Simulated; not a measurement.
# ScHO2: the cost of one run

Method: DFT PBEsol, scalar-relativistic, plane waves, PAW.

## Step 1: The structure to begin with

It takes space group Cmc2_1 (No. 36, orthorhombic). Conventional cell: a = 3.257 Å, b = 12.907 Å, c = 4.036 Å, α = 90.00°, β = 90.00°, γ = 90.00°. Sc (site symmetry m) is surrounded by 6 O at 2.08 to 2.16 Å. H (site symmetry m) has 1 O at 0.99 Å as nearest neighbours. Around O (site symmetry m) lie 4 Sc at 2.08 to 2.16 Å. Around O (site symmetry m) lie 1 H at 0.99 Å.

Coordinates:

```xyz
8
Lattice="1.6286 -6.4536 0.0000 1.6286 6.4536 0.0000 0.0000 0.0000 4.0363" Properties=species:S:1:pos:R:3 pbc="T T T"
Sc    1.6286    2.2670    3.0261
Sc    1.6286   -2.2670    1.0080
H     1.6286   -6.2460    2.2885
H     1.6286    6.2460    0.2703
O     1.6286   -2.7737    3.0237
O     1.6286    2.7737    1.0055
O     1.6286   -5.5595    3.0062
O     1.6286    5.5595    0.9881
```

Source of the structure: the Materials Project (structure only).

## Step 2: Quick check of gap, pressure and forces

The input, input.yaml:

```yaml
crystal:
  lattice:
    - [1.62856851, -6.45357057, 0.0]
    - [1.62856851, 6.45357057, 0.0]
    - [0.0, 0.0, 4.03634474]
  atoms:
    - { symbol: Sc, position: [0.324357, 0.675643, 0.74972247] }
    - { symbol: Sc, position: [0.675643, 0.324357, 0.24972247] }
    - { symbol: H, position: [0.98392189, 0.01607811, 0.56696891] }
    - { symbol: H, position: [0.01607811, 0.98392189, 0.06696891] }
    - { symbol: O, position: [0.71489868, 0.28510132, 0.74912098] }
    - { symbol: O, position: [0.28510132, 0.71489868, 0.24912098] }
    - { symbol: O, position: [0.93073331, 0.06926669, 0.74478865] }
    - { symbol: O, position: [0.06926669, 0.93073331, 0.24478865] }
basis:
  ecutwfc: 420
kpoints:
  mp_grid: { grid: [6, 6, 4] }
hamiltonian:
  xc: pbesol
scf:
  occupations: { method: gaussian, width: 0.1 }
output:
  forces: true
  stress: true
  eigenvalues: true
```

Launch:

```sh
$ dft run input.yaml --threads 4 --pin off --max-ram 5120MiB --backend cpu --events-out ev --progress --plain --runs-dir out
```

Q: Estimate wall time and peak memory on 4 threads of Intel Xeon Platinum 8259CL at 2.50GHz (Skylake/Cascade Lake), shared host.

About 2.5 s, with a peak of 0.44 GiB.
